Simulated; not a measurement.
# AlTlCl4: from a guess to a relaxed structure, part 4 of 4

Aim: relax a trial structure of AlTlCl4 and see where it ends.

DFT PBE, scalar-relativistic, plane waves, PAW.

## Step 5: Final relaxation

The end of the coarse run is made exact in the group found at a tolerance of 0.06 Å and reduced to its primitive cell.

The input, input.yaml:

```yaml
crystal:
  lattice:
    - [4.8170924993, -4.8902105275, 0.0]
    - [4.8170924993, 4.8902105275, 0.0]
    - [0.0, 0.0, 3.6981171593]
  atoms:
    - { symbol: Al, position: [0.0, 0.0, 0.0] }
    - { symbol: Tl, position: [0.5, 0.5, 0.5] }
    - { symbol: Cl, position: [0.7663383957, 0.7663383957, 0.0] }
    - { symbol: Cl, position: [0.2336616043, 0.2336616043, 0.0] }
    - { symbol: Cl, position: [0.164351236, 0.835648764, 0.5] }
    - { symbol: Cl, position: [0.835648764, 0.164351236, 0.5] }
basis:
  ecutwfc: 420
kpoints:
  mp_grid: { grid: [4, 4, 8] }
hamiltonian:
  xc: pbe
scf:
  occupations: { method: gaussian, width: 0.02 }
output:
  forces: true
  stress: true
  eigenvalues: true
  write_density: true
  write_potential: true
  elf: true
  volumetric_format: npy
relax:
  adjacent_minimum: "off"
  f_tol: 0.01
  max_steps: 80
  cell: { stress_tol: 0.05 }
```

Started as:

```console
$ dft run input.yaml --threads 1 --pin off --max-ram 2560MiB --backend cpu --events-out ev --progress --plain --runs-dir out
```

What it wrote:

```text
Warning: RAYON_NUM_THREADS=1 ignored (pool sized by the plan → 1); use --threads N
Engine: dft, x86_64-unknown-linux-gnu
Pseudopotentials: kind: paw
Pseudopotential: Al, paw, valence charge 3, recommended cutoff 420 eV (normal), Al.paw
Pseudopotential: Tl, paw, valence charge 13, recommended cutoff 420 eV (normal), Tl.paw
Pseudopotential: Cl, paw, valence charge 7, recommended cutoff 420 eV (normal), Cl.paw
Functional definition: PBE
  parameter kappa = 0.804
  parameter beta = 0.06672455060314922
  exchange = pbe_x(kappa = kappa, mu = beta*pi^2/3)
  correlation = pbe_c(beta = beta)
Crystal: 6 atoms, lattice volume = 174.230 Å³
Basis set: ecut = 420 eV, 3393 PW (Γ), exchange–correlation on 96×96×50 points (8 copies of the dense FFT grid, shifted against one another)
Bands: 28, of which v1, the nominal top of the filled ones, is band 22 counted from 1 (21 counted from 0)
Symmetry: 8 space group operations
Space group: Cmmm (ITA 65), of the structure as read, at distance tolerance 5.6e-5 Å
k-points: 35 of 128
Non-local potential: Al, projectors of the file, l = 0: 2, l = 1: 2, l = 2: 1
Non-local potential: Tl, projectors of the file, l = 0: 2, l = 1: 2, l = 2: 2, l = 3: 1
Non-local potential: Cl, projectors of the file, l = 0: 2, l = 1: 2, l = 2: 2
PAW form: soft (Blöchl's): semilocal exchange-correlation on the pseudo side does not see the compensation charge
PAW one-centre angular grid: Al, 110 points (default); XC on 64 Gauss nodes
PAW one-centre angular grid: Tl, 590 points (default); XC on 64 Gauss nodes
PAW one-centre angular grid: Cl, 110 points (default); XC on 64 Gauss nodes
Initial density: superposition of atomic densities (neutral atoms: chi_scale 0, normalization atom), corrected by the library's trained network
Initial wavefunctions: pseudopotential atomic-orbital guess
Functional: x = pbe(κ = 0.804, μ = 0.2195149727645171), c = pbe(β = 0.06672455060314922)
SCF iter   1: F=—  HF=-16307.313047 eV  |F-HF|=—  |Δ(HF+E_count)|=         —  Δρ=1.60e-3  dr2=1.65e-2  ethr=1.77e-3  ⟨swp⟩=8.0  Hψ=5102  notcnv=0
preconditioner: auto → Resta (q_TF=auto, 2.169 Å⁻¹)  ε∞=3.5  [insulator: Δε(μ)=2.257 eV  Ē_g=11.799 eV  σ=0.020 eV  W_gap=1.00  n_scr=38 (ndim 8)  ℏωp=18.7 eV  f_vac=0.142  D(μ)=0.00/eV (n_scr^D=0)  ε∞_Penn≈3.5]
SCF iter   2: F=—  HF=-16307.309823 eV  |F-HF|=—  |Δ(HF+E_count)|=   3.22e-3  Δρ=6.44e-4  dr2=2.95e-3  ethr=3.75e-5  ⟨swp⟩=2.4  Hψ=2078  notcnv=0  defer=63
SCF iter   3: F=—  HF=-16307.309217 eV  |F-HF|=—  |Δ(HF+E_count)|=   6.07e-4  Δρ=2.46e-4  dr2=1.84e-4  ethr=6.71e-6  ⟨swp⟩=2.0  Hψ=1451  notcnv=0  defer=63
SCF iter   4: F=—  HF=-16307.309230 eV  |F-HF|=—  |Δ(HF+E_count)|=   1.33e-5  Δρ=1.08e-4  dr2=4.05e-5  ethr=4.18e-7  ⟨swp⟩=2.0  Hψ=1355  notcnv=0  defer=63
SCF iter   5: F=—  HF=-16307.309311 eV  |F-HF|=—  |Δ(HF+E_count)|=   8.06e-5  Δρ=2.74e-5  dr2=1.48e-6  ethr=9.22e-8  ⟨swp⟩=2.1  Hψ=1341  notcnv=0  defer=63
SCF iter   6: F=—  HF=-16307.309313 eV  |F-HF|=—  |Δ(HF+E_count)|=   1.96e-6  Δρ=6.28e-6  dr2=1.13e-7  ethr=3.37e-9  ⟨swp⟩=2.0  Hψ=1645  notcnv=0  defer=63
SCF iter   7: F=-16307.309313 eV  HF=-16307.309313 eV  |F-HF|=2.58e-9  |Δ(HF+E_count)|=   8.16e-8  Δρ=1.68e-6  dr2=6.56e-9  ethr=2.27e-10  ⟨swp⟩=13.3  Hψ=7001  notcnv=0
SCF 1 converged in 7 iterations: F = -16307.309313 eV  dr2 = 6.56e-9
relax step   1: F+E_penalty+E_count = -16307.30931277 eV  Δ(F+E_penalty+E_count) = +0.000e0 eV  max|allowed force component| = 2.501e-2 eV/Å  Δτ_max = 0.0000 Å  P = -0.126 GPa  Ω = 174.230 Å³  (7 SCF iters, dr2 threshold 1.00e-7 eV, accepted)
Crystal: 6 atoms, lattice volume = 173.705 Å³
Initial density: handed on by an earlier stage of this run
Initial wavefunctions: those handed on with the density
iter 1 solved again at ethr=1.06e-6 eV; its pass at ethr=3.10e-3 eV (dr2=4.66e-4 eV) is discarded
SCF iter   1: F=—  HF=-16307.313061 eV  |F-HF|=—  |Δ(HF+E_count)|=         —  Δρ=4.64e-4  dr2=4.37e-4  ethr=1.06e-6  ⟨swp⟩=2.9  Hψ=6135  notcnv=0
preconditioner: auto → Resta (q_TF=auto, 2.170 Å⁻¹)  ε∞=3.5  [insulator: Δε(μ)=2.219 eV  Ē_g=11.828 eV  σ=0.020 eV  W_gap=1.00  n_scr=38 (ndim 8)  ℏωp=18.7 eV  f_vac=0.144  D(μ)=0.00/eV (n_scr^D=0)  ε∞_Penn≈3.5]
SCF iter   2: F=—  HF=-16307.312977 eV  |F-HF|=—  |Δ(HF+E_count)|=   8.34e-5  Δρ=2.43e-4  dr2=1.18e-4  ethr=9.93e-7  ⟨swp⟩=1.5  Hψ=1201  notcnv=0
SCF iter   3: F=—  HF=-16307.313031 eV  |F-HF|=—  |Δ(HF+E_count)|=   5.31e-5  Δρ=3.62e-5  dr2=3.88e-6  ethr=2.68e-7  ⟨swp⟩=2.4  Hψ=1466  notcnv=0
SCF iter   4: F=-16307.313031 eV  HF=-16307.313031 eV  |F-HF|=5.00e-8  |Δ(HF+E_count)|=   3.79e-7  Δρ=9.76e-6  dr2=2.49e-7  ethr=6.89e-10  ⟨swp⟩=8.4  Hψ=7701  notcnv=0
SCF 2 converged in 4 iterations: F = -16307.313031 eV  dr2 = 2.49e-7
relax step   2: F+E_penalty+E_count = -16307.31303097 eV  Δ(F+E_penalty+E_count) = -3.718e-3 eV  max|allowed force component| = 5.625e-2 eV/Å  Δτ_max = 0.0075 Å  P = -0.029 GPa  Ω = 173.705 Å³  energy of the carried Pulay correction = +4.350e-5 eV  (4 SCF iters, dr2 threshold 3.03e-7 eV, accepted)
Crystal: 6 atoms, lattice volume = 174.386 Å³
Basis set: ecut = 420 eV, 3399 PW (Γ), exchange–correlation on 96×96×50 points (8 copies of the dense FFT grid, shifted against one another)
iter 1 solved again at ethr=1.84e-6 eV; its pass at ethr=3.10e-3 eV (dr2=8.09e-4 eV) is discarded
SCF iter   1: F=—  HF=-16307.315050 eV  |F-HF|=—  |Δ(HF+E_count)|=         —  Δρ=8.06e-4  dr2=7.61e-4  ethr=1.84e-6  ⟨swp⟩=2.9  Hψ=6132  notcnv=0
preconditioner: auto → Resta (q_TF=auto, 2.169 Å⁻¹)  ε∞=3.5  [insulator: Δε(μ)=2.262 eV  Ē_g=11.838 eV  σ=0.020 eV  W_gap=1.00  n_scr=38 (ndim 8)  ℏωp=18.7 eV  f_vac=0.150  D(μ)=0.00/eV (n_scr^D=0)  ε∞_Penn≈3.5]
SCF iter   2: F=—  HF=-16307.314946 eV  |F-HF|=—  |Δ(HF+E_count)|=   1.04e-4  Δρ=4.20e-4  dr2=2.01e-4  ethr=1.73e-6  ⟨swp⟩=1.2  Hψ=1058  notcnv=0
SCF iter   3: F=—  HF=-16307.314940 eV  |F-HF|=—  |Δ(HF+E_count)|=   5.90e-6  Δρ=4.96e-5  dr2=3.70e-6  ethr=4.56e-7  ⟨swp⟩=2.8  Hψ=1776  notcnv=0
SCF iter   4: F=—  HF=-16307.315021 eV  |F-HF|=—  |Δ(HF+E_count)|=   8.10e-5  Δρ=1.13e-5  dr2=3.09e-7  ethr=8.40e-9  ⟨swp⟩=2.0  Hψ=1505  notcnv=0
SCF iter   5: F=-16307.315022 eV  HF=-16307.315022 eV  |F-HF|=3.83e-8  |Δ(HF+E_count)|=   1.98e-7  Δρ=3.41e-6  dr2=2.91e-8  ethr=4.49e-10  ⟨swp⟩=9.8  Hψ=7002  notcnv=0
SCF 3 converged in 5 iterations: F = -16307.315022 eV  dr2 = 2.91e-8
relax step   3: F+E_penalty+E_count = -16307.31502166 eV  Δ(F+E_penalty+E_count) = -1.991e-3 eV  max|allowed force component| = 3.468e-2 eV/Å  Δτ_max = 0.0205 Å  P = +0.089 GPa  Ω = 174.386 Å³  energy of the carried Pulay correction = -1.290e-5 eV  (5 SCF iters, dr2 threshold 1.98e-7 eV, accepted)
Crystal: 6 atoms, lattice volume = 174.828 Å³
Basis set: ecut = 420 eV, 3401 PW (Γ), exchange–correlation on 96×96×50 points (8 copies of the dense FFT grid, shifted against one another)
iter 1 solved again at ethr=1.65e-7 eV; its pass at ethr=3.10e-3 eV (dr2=7.25e-5 eV) is discarded
SCF iter   1: F=—  HF=-16307.315156 eV  |F-HF|=—  |Δ(HF+E_count)|=         —  Δρ=1.42e-4  dr2=5.17e-5  ethr=1.65e-7  ⟨swp⟩=3.0  Hψ=5701  notcnv=0
preconditioner: auto → Resta (q_TF=auto, 2.168 Å⁻¹)  ε∞=3.5  [insulator: Δε(μ)=2.268 eV  Ē_g=11.831 eV  σ=0.020 eV  W_gap=1.00  n_scr=38 (ndim 8)  ℏωp=18.6 eV  f_vac=0.151  D(μ)=0.00/eV (n_scr^D=0)  ε∞_Penn≈3.5]
SCF iter   2: F=—  HF=-16307.315221 eV  |F-HF|=—  |Δ(HF+E_count)|=   6.51e-5  Δρ=7.60e-5  dr2=1.51e-5  ethr=1.17e-7  ⟨swp⟩=2.1  Hψ=1613  notcnv=0
SCF iter   3: F=—  HF=-16307.315217 eV  |F-HF|=—  |Δ(HF+E_count)|=   4.25e-6  Δρ=1.38e-5  dr2=7.26e-7  ethr=3.43e-8  ⟨swp⟩=2.5  Hψ=1595  notcnv=0
SCF iter   4: F=-16307.315217 eV  HF=-16307.315217 eV  |F-HF|=2.18e-8  |Δ(HF+E_count)|=   1.00e-8  Δρ=4.01e-6  dr2=4.52e-8  ethr=2.02e-10  ⟨swp⟩=10.4  Hψ=7094  notcnv=0
SCF 4 converged in 4 iterations: F = -16307.315217 eV  dr2 = 4.52e-8
relax step   4: F+E_penalty+E_count = -16307.31521681 eV  Δ(F+E_penalty+E_count) = -1.952e-4 eV  max|allowed force component| = 1.197e-2 eV/Å  Δτ_max = 0.0019 Å  P = +0.012 GPa  Ω = 174.828 Å³  energy of the carried Pulay correction = -4.933e-5 eV  (4 SCF iters, dr2 threshold 8.90e-8 eV, accepted)
Crystal: 6 atoms, lattice volume = 174.838 Å³
iter 1 solved again at ethr=6.08e-8 eV; its pass at ethr=3.10e-3 eV (dr2=2.68e-5 eV) is discarded
SCF iter   1: F=—  HF=-16307.315163 eV  |F-HF|=—  |Δ(HF+E_count)|=         —  Δρ=1.06e-4  dr2=3.26e-5  ethr=6.08e-8  ⟨swp⟩=2.3  Hψ=5108  notcnv=0
preconditioner: auto → Resta (q_TF=auto, 2.168 Å⁻¹)  ε∞=3.5  [insulator: Δε(μ)=2.266 eV  Ē_g=11.832 eV  σ=0.020 eV  W_gap=1.00  n_scr=38 (ndim 8)  ℏωp=18.6 eV  f_vac=0.150  D(μ)=0.00/eV (n_scr^D=0)  ε∞_Penn≈3.5]
SCF iter   2: F=—  HF=-16307.315233 eV  |F-HF|=—  |Δ(HF+E_count)|=   6.96e-5  Δρ=4.90e-5  dr2=5.26e-6  ethr=6.08e-8  ⟨swp⟩=2.0  Hψ=1338  notcnv=0
SCF iter   3: F=—  HF=-16307.315240 eV  |F-HF|=—  |Δ(HF+E_count)|=   7.38e-6  Δρ=1.31e-5  dr2=3.98e-7  ethr=1.19e-8  ⟨swp⟩=2.2  Hψ=1329  notcnv=0
SCF iter   4: F=—  HF=-16307.315240 eV  |F-HF|=—  |Δ(HF+E_count)|=   1.76e-8  Δρ=2.82e-6  dr2=1.98e-8  ethr=9.04e-10  ⟨swp⟩=2.2  Hψ=1411  notcnv=0
SCF iter   5: F=-16307.315240 eV  HF=-16307.315240 eV  |F-HF|=7.68e-10  |Δ(HF+E_count)|=   8.37e-9  Δρ=7.54e-7  dr2=1.23e-9  ethr=2.03e-11  ⟨swp⟩=7.5  Hψ=5606  notcnv=0
SCF 5 converged in 5 iterations: F = -16307.315240 eV  dr2 = 1.23e-9
relax step   5: F+E_penalty+E_count = -16307.31524025 eV  Δ(F+E_penalty+E_count) = -2.343e-5 eV  max|allowed force component| = 5.972e-3 eV/Å  Δτ_max = 0.0019 Å  P = -0.002 GPa  Ω = 174.838 Å³  energy of the carried Pulay correction = -5.017e-5 eV  (5 SCF iters, dr2 threshold 8.95e-9 eV, accepted)
Initial wavefunctions: pseudopotential atomic-orbital guess (no wavefunctions were taken with the density)
iter 1 solved again at ethr=6.34e-7 eV; its pass at ethr=3.10e-3 eV (dr2=2.79e-4 eV) is discarded
SCF iter   1: F=—  HF=-16307.315235 eV  |F-HF|=—  |Δ(HF+E_count)|=         —  Δρ=1.71e-5  dr2=4.90e-8  ethr=6.34e-7  ⟨swp⟩=3.0  Hψ=7781  notcnv=0
eigensolver tolerance schedule: the retry pair's looser diagonalisation over-reported the residual by 5693.25 of it (diagonalisation noise at an unbounded share of the residual, at the tolerance the schedule requests for it); recorded, not acted on — ethr = c·dr2/N_el stays at c = 1.0e-1
preconditioner: auto → Resta (q_TF=auto, 2.168 Å⁻¹)  ε∞=3.5  [insulator: Δε(μ)=2.268 eV  Ē_g=11.831 eV  σ=0.020 eV  W_gap=1.00  n_scr=38 (ndim 8)  ℏωp=18.6 eV  f_vac=0.150  D(μ)=0.00/eV (n_scr^D=0)  ε∞_Penn≈3.5]
SCF iter   2: F=—  HF=-16307.315316 eV  |F-HF|=—  |Δ(HF+E_count)|=   8.11e-5  Δρ=8.71e-6  dr2=1.25e-8  ethr=1.11e-10  ⟨swp⟩=3.0  Hψ=2311  notcnv=0
SCF iter   3: F=—  HF=-16307.315318 eV  |F-HF|=—  |Δ(HF+E_count)|=   2.55e-6  Δρ=7.52e-7  dr2=5.31e-10  ethr=2.85e-11  ⟨swp⟩=2.0  Hψ=1690  notcnv=0
SCF iter   4: F=-16307.315318 eV  HF=-16307.315318 eV  |F-HF|=1.38e-10  |Δ(HF+E_count)|=   8.24e-9  Δρ=2.03e-7  dr2=4.22e-11  ethr=1.00e-12  ⟨swp⟩=6.8  Hψ=4905  notcnv=0
SCF 6 converged in 4 iterations: F = -16307.315318 eV  dr2 = 4.22e-11
relax step   6: F+E_penalty+E_count = -16307.31531847 eV  Δ(F+E_penalty+E_count) = -7.822e-5 eV  max|allowed force component| = 5.962e-3 eV/Å  Δτ_max = 0.0000 Å  P = -0.002 GPa  Ω = 174.838 Å³  stress off target by 7.20e-3 GPa  SCF on the basis re-selected at this cell (its energy is not comparable with the rows above)  (4 SCF iters)
basis re-selected at this cell: Δ(F+E_penalty+E_count) = -7.822e-5 eV, ΔP = +0.000 GPa vs the last step (what re-selecting the basis moved, of the pressure what is left beyond the Pulay correction that the steps carried, after the strain that the cell walked since its last selection, with what the two solves' SCF thresholds leave and, on support functions, any second-order correction that the steps lacked; it is no measure of the basis error at this ecutwfc). This SCF's stress stands 7.20e-3 GPa from its target on what of the cell is left free (relax.cell.stress_tol is 5.00e-2 GPa) and its largest allowed force component is 5.96e-3 eV/Å (relax.f_tol is 1.00e-2 eV/Å): within both
SCF converged after 4 iterations
Free energy (F): -16307.315318 eV
Harris-Foulkes:  -16307.315318 eV  (|F-HF|=1.38e-10)
Internal energy: -16307.315318 eV  (E = F + TS)
E sigma→0 (E₀):  -16307.315318 eV
Fermi energy:    2.862123 eV
--- Per-component energies (eV) ---
  E_band       = -184.071544
  E_kinetic    = 1000.152615
  E_local      = -2432.158084  (includes V_loc(G=0)·N_el)
  E_nonlocal   = 440.525314
  E_hartree    = 863.195879
  E_xc         = -699.451801
  E_vxc        = -659.407964  (∫ρ·V_xc dr)
  E_paw        = -13265.769948  (= ΣΔE_a)
  E_vpaw       = -259.575584  (= ΣTr[D̂ρ^β])
  E_aug_tail   = 0.000390  (compensation charges beyond the density's cutoff)
  E_ewald      = -2213.809683
  E_smearing   = -0.000000  (= −TS)
  E_closure    = -0.000000  (closes the sum)
  Σ components = -16307.315318   (vs F -16307.315318, Δ=0.00e0)
--- Forces (eV/Å), atoms counted from 1 ---
  atom   1  Al     0.00000000    -0.00000000     0.00000000
  atom   2  Tl     0.00000000     0.00000000     0.00000000
  atom   3  Cl     0.00596161    -0.00000000     0.00000000
  atom   4  Cl    -0.00596161     0.00000000    -0.00000000
  atom   5  Cl     0.00000000     0.00062998     0.00000000
  atom   6  Cl    -0.00000000    -0.00062998    -0.00000000
  max |Σ_I F_I| component: 0.00e0 eV/Å
--- Stress (GPa, compression-positive) ---
       -0.005487       0.000000       0.000000
        0.000000       0.006570      -0.000000
        0.000000      -0.000000      -0.007202
  P = ⅓ Tr σ = -0.0020 GPa (-0.020 kbar)
--- Band table (eV; the first three rows and the last of 35) ---
  k-point 0: bands = ["-12.8329", "-12.0436", "-11.7152", "-11.4669", "-8.0607", "-7.8243", "-7.7782", "-7.7691", "-7.7495", "-3.9643", "-1.8503", "-1.4892", "-0.7900", "-0.6810", "-0.4813", "0.0007", "0.2320", "0.7615", "0.9186", "1.2164", "1.4234", "1.5568", "5.7334", "6.3011", "6.9345", "8.1366", "8.7139", "8.8200"]
  k-point 1: bands = ["-12.7652", "-12.0106", "-11.6923", "-11.4712", "-8.0149", "-7.8402", "-7.7914", "-7.7668", "-7.7519", "-3.8815", "-1.7504", "-1.4916", "-1.2487", "-0.6254", "-0.5899", "-0.1758", "0.3030", "0.3884", "0.9832", "1.3028", "1.3649", "1.4941", "6.0153", "6.6065", "7.1077", "8.1025", "8.5548", "8.9623"]
  k-point 2: bands = ["-12.5818", "-11.9285", "-11.6364", "-11.4991", "-7.9070", "-7.8784", "-7.8212", "-7.7615", "-7.7561", "-3.6983", "-1.9348", "-1.4991", "-1.4832", "-1.2590", "-0.3289", "-0.2436", "-0.1084", "0.1306", "1.0500", "1.2601", "1.2908", "1.2978", "6.4061", "6.6024", "7.2140", "7.4522", "9.1016", "9.5740"]
  k-point 34: bands = ["-12.2176", "-11.8110", "-11.6249", "-11.5618", "-7.9318", "-7.8578", "-7.7967", "-7.7533", "-7.7198", "-3.7635", "-2.5206", "-2.1237", "-1.1626", "-0.9149", "-0.8287", "-0.1909", "0.1352", "0.5876", "0.7386", "0.9774", "1.0745", "1.1301", "3.9959", "7.2663", "7.2837", "7.5265", "8.9027", "9.3891"]
--- Relaxed structure (5 steps of the walk, 5 accepted, 1 SCFs on fresh bases) ---
  F+E_penalty+E_count = -16307.31531847 eV   max|allowed force component| = 5.962e-3 eV/Å   (the final SCF, on the basis selected at the relaxed cell)
  cell:  # Å, volume = 174.8381 Å³
    - [4.788757198600244, -4.975422719432579, -1.0885112586342265e-33]
    - [4.788757198600244, 4.975422719432579, 9.187736183196156e-35]
    - [-3.8256156756799544e-34, 4.46321828829328e-34, 3.6690470809589617]
  atoms:
    - { symbol: Al, position: [3.0037083578368005e-20, 3.748510990098009e-20, -2.3182538441796384e-69] }
    - { symbol: Tl, position: [0.5, 0.5, 0.5] }
    - { symbol: Cl, position: [0.764366503487267, 0.764366503487267, -4.276423536147513e-50] }
    - { symbol: Cl, position: [0.2356334965127328, 0.2356334965127328, -2.1382117680737565e-50] }
    - { symbol: Cl, position: [0.1619508210233736, 0.8380491789766265, 0.5] }
    - { symbol: Cl, position: [0.8380491789766265, 0.1619508210233736, 0.5] }
```

It took 2.2 min on 1 thread of Intel Xeon at 2.50GHz (Skylake/Cascade Lake), shared host; peak memory 0.5 GiB.

The steps of the relaxation:

```
step  E - E(step 1) (eV/cell)  largest force component (eV/Å)  pressure (GPa)  volume (Å³)
   1                   0.0000                          0.0250           -0.13       174.23
   2                  -0.0037                          0.0562           -0.03       173.70
   3                  -0.0057                          0.0347            0.09       174.39
   4                  -0.0059                          0.0120            0.01       174.83
   5                  -0.0059                          0.0060            0.00       174.84
   6                  -0.0060                          0.0060            0.00       174.84
```

Step 1 is the start. Step 6 repeats the geometry before it on a plane-wave basis chosen anew for that cell, so its energy need not be comparable with the rows above.

Lengths and angles in the start's conventional setting:

|  | before | after | change |
| --- | --- | --- | --- |
| a (Å) | 9.634 | 9.578 | -0.6 % |
| b (Å) | 9.780 | 9.951 | +1.7 % |
| c (Å) | 3.698 | 3.669 | -0.8 % |
| volume (Å³/atom) | 29.04 | 29.14 | +0.3 % |
| shortest distance (Å) | 2.251 | 2.257 | +0.3 % |
| space group (0.01 Å) | Cmmm | Cmmm | same |

Forces and stress were held to the start's 8 operations: a distortion of lower symmetry was not tested.

Axes a, b and c in the maps are those of this run's conventional cell (a, b, c = 9.578, 9.951, 3.669 Å).

Density in a lattice plane of the grid's cell (edges 9.58 and 3.67 Å, at 0.000 of the third edge), which holds Al and Tl and Cl.

Ten even steps from ' ' (0.03 e/Å³) to '@' (8.09 e/Å³):
```
        ..::::..                  ..::::..      
                        ..                      
                    ..--++--..                  
                    ..**@@**..                  
                    ..--++--..                  
                        ..                      
        ..::::..                  ..::::..      
        ..    ::                  ::    ..      
```
Columns run along the first of these edges and rows up along the second, over one cell in 24 and 8 even steps from the bottom left corner. Atoms in the plane (fractional): Al at (0.00, 0.00), Tl at (0.50, 0.50), Cl at (0.76, 0.00), Cl at (0.24, 0.00).

ELF in the same plane.

Values, 6 rows by 12 columns:
```
0.05 0.36 0.82 0.88 0.70 0.15 0.36 0.15 0.70 0.88 0.82 0.36
0.17 0.07 0.37 0.72 0.11 0.41 0.25 0.41 0.11 0.72 0.37 0.07
0.09 0.04 0.01 0.03 0.08 0.43 0.05 0.43 0.08 0.03 0.01 0.04
0.17 0.07 0.37 0.72 0.11 0.41 0.25 0.41 0.11 0.72 0.37 0.07
0.05 0.36 0.82 0.88 0.70 0.15 0.36 0.15 0.70 0.88 0.82 0.36
0.12 0.70 0.83 0.29 0.79 0.05 0.06 0.05 0.79 0.29 0.83 0.70
```
Columns run along the first of these edges and rows up along the second, over one cell in 12 and 6 even steps from the bottom left corner. Atoms in the plane (fractional): Al at (0.00, 0.00), Tl at (0.50, 0.50), Cl at (0.76, 0.00), Cl at (0.24, 0.00).

Both are smooth fields of the valence electrons: close to the nuclei they are not physical.

The highest ELF values outside the cores: 0.91 beside Cl, off the lines to its neighbours, 0.8 Å from Cl; 0.90 in the shell around Cl, 0.8 Å from Cl; 0.87 on the Cl–Al line, 0.9 Å from Cl.

## Step 6: Summary of results

This closing draws on all 4 parts. Changes of volume or cell count from the first structure of part 1.

```
                                                              quantity                                                                      value
                                symmetry at the end (tolerance 0.02 Å)                                                  space group Cmmm (No. 65)
                                                     conventional cell  a = 9.578 Å, b = 9.951 Å, c = 3.669 Å, α = 90.00°, β = 90.00°, γ = 90.00°
                                                                volume                                                              29.14 Å³/atom
energy over the elements (uncorrected; H, N, O, F and Cl as molecules)                                                              -1.31 eV/atom
                                                       gap on the mesh                                                                    2.27 eV
```

What this shows: The space group Cmmm (No. 65) is kept, and the volume per atom grows by 9.1 % from the first guess. It lies below the elements, which doesn't yet make it stable: competing phases were not computed in this session. No finished test with a distortion of lower symmetry is shown, so the end may be a saddle point. Spin-orbit coupling is left out, which matters for the bands of Tl.
